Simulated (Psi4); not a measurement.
**UHF/3-21G run of CH2NSn (SMILES N#[C][SnH2])**

What is the electrostatic solvation energy at fixed shape (ddCOSMO, toluene) of CH2NSn at UHF/3-21G? 

Program for the calculation: Psi4 1.11.

8 further runs of the same task are left out: 3 for a known fault of the program, 2 that didn't finish, 3 set aside as unsound or not needed.

## (1) The system as given

The species is CH2NSn (5 atoms), meant as a doublet with charge 0. As SMILES, `N#[C][SnH2]`. Geometry: relaxed at PBE0-D4/def2-TZVP.

Bond lengths: N1–C2 1.154 Å, C2–Sn3 2.115 Å, Sn3–H4 1.710 Å, Sn3–H5 1.710 Å. Angles: N1–C2–Sn3 175.8°, C2–Sn3–H4 105.7°, C2–Sn3–H5 105.7°, H4–Sn3–H5 113.6°.

## (2) A single-point energy at UHF/3-21G

calc.py reads:

```python
import psi4

psi4.set_memory(1600000000)
psi4.set_num_threads(1)
psi4.core.set_output_file('psi4.out', False)

m = psi4.geometry("""
0 2
N      0.833800    -1.535700     1.665600
C      0.506000    -0.851500     0.796000
Sn     0.009600     0.331100    -0.886300
H     -1.648500     0.038200    -1.184000
H      0.349000     1.944400    -0.432600
symmetry c1
no_reorient
no_com
""")

options = {'reference': 'uhf', 'scf_type': 'direct'}
psi4.set_options(options)

e_tot, wfn = psi4.energy('scf/3-21G', return_wfn=True)
print(f'total energy {e_tot:.8f} hartree = {e_tot * 27.211386:.5f} eV')
for k, v in sorted(psi4.core.scalar_variables().items()):
    print(f'{k:45s} {v:18.10f}')
```

Started as:

```sh
$ python calc.py
```

psi4.out:

```text
[...]
  Running in c1 symmetry.
[...]
  Nuclear repulsion =  186.006603346301944
[...]
  Multiplicity = 2
[...]
  Nalpha       = 33
  Nbeta        = 32
[...]
    Number of basis functions: 55
[...]
   @DF-UHF iter   1: -6125.64945734184130   -4.16315e+00   1.33787e-02 ADIIS/DIIS
[...]
   @UHF iter  23: -6089.60453757839423   -1.27420e-08   9.17039e-07 DIIS
[...]
   @S^2 Observed:                7.917104132E-01
[...]
    Orbital Energies [Eh]
    ---------------------
    Alpha Occupied:
       1A   -1035.226129     2A   -156.287063     3A   -145.436986
       4A   -145.436055     5A   -145.435464     6A    -31.577698
       7A    -26.956824     8A    -26.954506     9A    -26.953417
      10A    -19.120875    11A    -19.120244    12A    -19.119032
      13A    -19.118417    14A    -19.118321    15A    -15.506364
      16A    -11.192653    17A     -5.583950    18A     -3.970087
      19A     -3.965938    20A     -3.964775    21A     -1.453097
      22A     -1.451120    23A     -1.450337    24A     -1.447523
      25A     -1.446748    26A     -1.240074    27A     -0.728905
      28A     -0.589432    29A     -0.510526    30A     -0.498053
      31A     -0.484865    32A     -0.461459    33A     -0.340048
[...]
  @UHF Final Energy: -6089.60453757839423
   => Energetics <=
    Nuclear Repulsion Energy =            186.0066033463019437
    One-Electron Energy =               -8767.4586471872789843
    Two-Electron Energy =                2491.8475062625825558
    Total Energy =                      -6089.6045375783942291
  UHF NO Occupations:
  HONO-2 :   31  A 1.9938332
  HONO-1 :   32  A 1.9866940
[...]
 Multipole Moments:
 ------------------------------------------------------------------------------------
     Multipole            Electronic (a.u.)      Nuclear  (a.u.)        Total (a.u.)
 ------------------------------------------------------------------------------------
 L = 1.  Multiply by 2.5417464519 to convert [e a0] to [Debye]
 Dipole X            :        -15.4603758           15.2181535           -0.2422223
 Dipole Y            :         -4.2406314            5.0620094            0.8213780
 Dipole Z            :         54.2963242          -55.7401177           -1.4437935
 Magnitude           :                                                    1.6786522
[...]
```

Standard output:

```text
total energy -6089.60453758 hartree = -165706.57966 eV
CURRENT ENERGY                                  -6089.6045375784
CURRENT REFERENCE ENERGY                        -6089.6045375784
DD SOLVATION ENERGY                                 0.0000000000
HF KINETIC ENERGY                                6071.2634996776
HF POTENTIAL ENERGY                            -12160.8680372560
HF TOTAL ENERGY                                 -6089.6045375784
HF VIRIAL RATIO                                     2.0030209590
NUCLEAR REPULSION ENERGY                          186.0066033463
ONE-ELECTRON ENERGY                             -8767.4586471873
PCM POLARIZATION ENERGY                             0.0000000000
PE ENERGY                                           0.0000000000
SCF ITERATION ENERGY                            -6089.6045375784
SCF ITERATIONS                                     23.0000000000
SCF TOTAL ENERGY                                -6089.6045375784
TWO-ELECTRON ENERGY                              2491.8475062626
```

Wall time 3.9 s (1 thread of AMD EPYC 7B13 (Zen 3), shared host); peak memory 0.2 GiB.

## (3) A single-point energy at UHF/3-21G (ddCOSMO toluene)

calc.inp reads:

```
memory 1600 mb

molecule mol {
  0 2
  N      0.833800    -1.535700     1.665600
  C      0.506000    -0.851500     0.796000
  Sn     0.009600     0.331100    -0.886300
  H     -1.648500     0.038200    -1.184000
  H      0.349000     1.944400    -0.432600
  units angstrom
  symmetry c1
  no_reorient
  no_com
}

set {
  basis 3-21G
  reference uhf
  scf_type direct
  ddx true
  ddx_model cosmo
  ddx_solvent toluene
  ddx_radii_set uff
}

E, wfn = energy('hf', return_wfn=True)
```

Started as:

```sh
$ psi4 -n 1 calc.inp calc.out
```

calc.out:

```text
[...]
  Running in c1 symmetry.
[...]
  Nuclear repulsion =  186.006603346301944
[...]
  Multiplicity = 2
[...]
  Nalpha       = 33
  Nbeta        = 32
[...]
    Number of basis functions: 55
[...]
   @DF-UHF iter   1: -6125.65941309724258   -4.17309e+00   1.32607e-02 DIIS/ADIIS
[...]
   @UHF iter  23: -6089.61023427707914   -8.51924e-09   8.20828e-07 DIIS
[...]
   @S^2 Observed:                7.843286892E-01
[...]
    Orbital Energies [Eh]
    ---------------------
    Alpha Occupied:
       1A   -1035.217306     2A   -156.278172     3A   -145.428109
       4A   -145.427198     5A   -145.426587     6A    -31.568710
       7A    -26.947782     8A    -26.945558     9A    -26.944388
      10A    -19.111938    11A    -19.111267    12A    -19.110009
      13A    -19.109449    14A    -19.109308    15A    -15.506106
      16A    -11.196030    17A     -5.574816    18A     -3.960753
      19A     -3.956895    20A     -3.955518    21A     -1.444152
      22A     -1.441681    23A     -1.441020    24A     -1.438151
      25A     -1.437593    26A     -1.242166    27A     -0.723826
      28A     -0.589780    29A     -0.509573    30A     -0.494728
      31A     -0.487756    32A     -0.458508    33A     -0.328426
[...]
  @UHF Final Energy: -6089.61023427707914
   => Energetics <=
    Nuclear Repulsion Energy =            186.0066033463019437
    One-Electron Energy =               -8767.2390981772259693
    Two-Electron Energy =                2491.6285319121616340
    DD Solvation Energy =                 -0.0062713583171798
    Total Energy =                      -6089.6102342770791438
  UHF NO Occupations:
  HONO-2 :   31  A 1.9951852
[...]
 Multipole Moments:
 ------------------------------------------------------------------------------------
     Multipole            Electronic (a.u.)      Nuclear  (a.u.)        Total (a.u.)
 ------------------------------------------------------------------------------------
 L = 1.  Multiply by 2.5417464519 to convert [e a0] to [Debye]
 Dipole X            :        -15.4860078           15.2181535           -0.2678543
 Dipole Y            :         -4.1444014            5.0620094            0.9176079
 Dipole Z            :         54.1196145          -55.7401177           -1.6205032
 Magnitude           :                                                    1.8814305
[...]
```

It took 9 s on 1 thread of AMD EPYC 7B13 (Zen 3), shared host; peak memory 0.22 GiB.

## (4) Outcome

Level: UHF/3-21G.

| quantity | value |
| --- | --- |
| gas phase: total energy | -6089.60454 Eh |
| gas phase: dipole moment | 4.27 D |
| gas phase: HOMO energy (highest over α and β) | -9.25 eV |
| gas phase: LUMO energy (lowest over α and β) | -0.32 eV |
| gas phase: ⟨S²⟩ | 0.792 |
| ddCOSMO, toluene: total energy | -6089.61023 Eh |
| ddCOSMO, toluene: dipole moment | 4.78 D |
| ddCOSMO, toluene: HOMO energy (highest over α and β) | -8.94 eV |
| ddCOSMO, toluene: LUMO energy (lowest over α and β) | 0.05 eV |
| ddCOSMO, toluene: solvent term in the energy | -16.5 kJ/mol |
| ddCOSMO, toluene: ⟨S²⟩ | 0.784 |
| energy change from gas to solvent at fixed shape | -0.155 eV |

What this shows: The solvent model (ddCOSMO, toluene) lowers the energy by 0.16 eV (−3.6 kcal/mol) at the same shape. It holds the electrostatic part alone, without cavity or dispersion terms. Relativity is left out (gas phase) although the molecule holds a heavy atom. Relativity is left out (ddCOSMO, toluene) although the molecule holds a heavy atom.
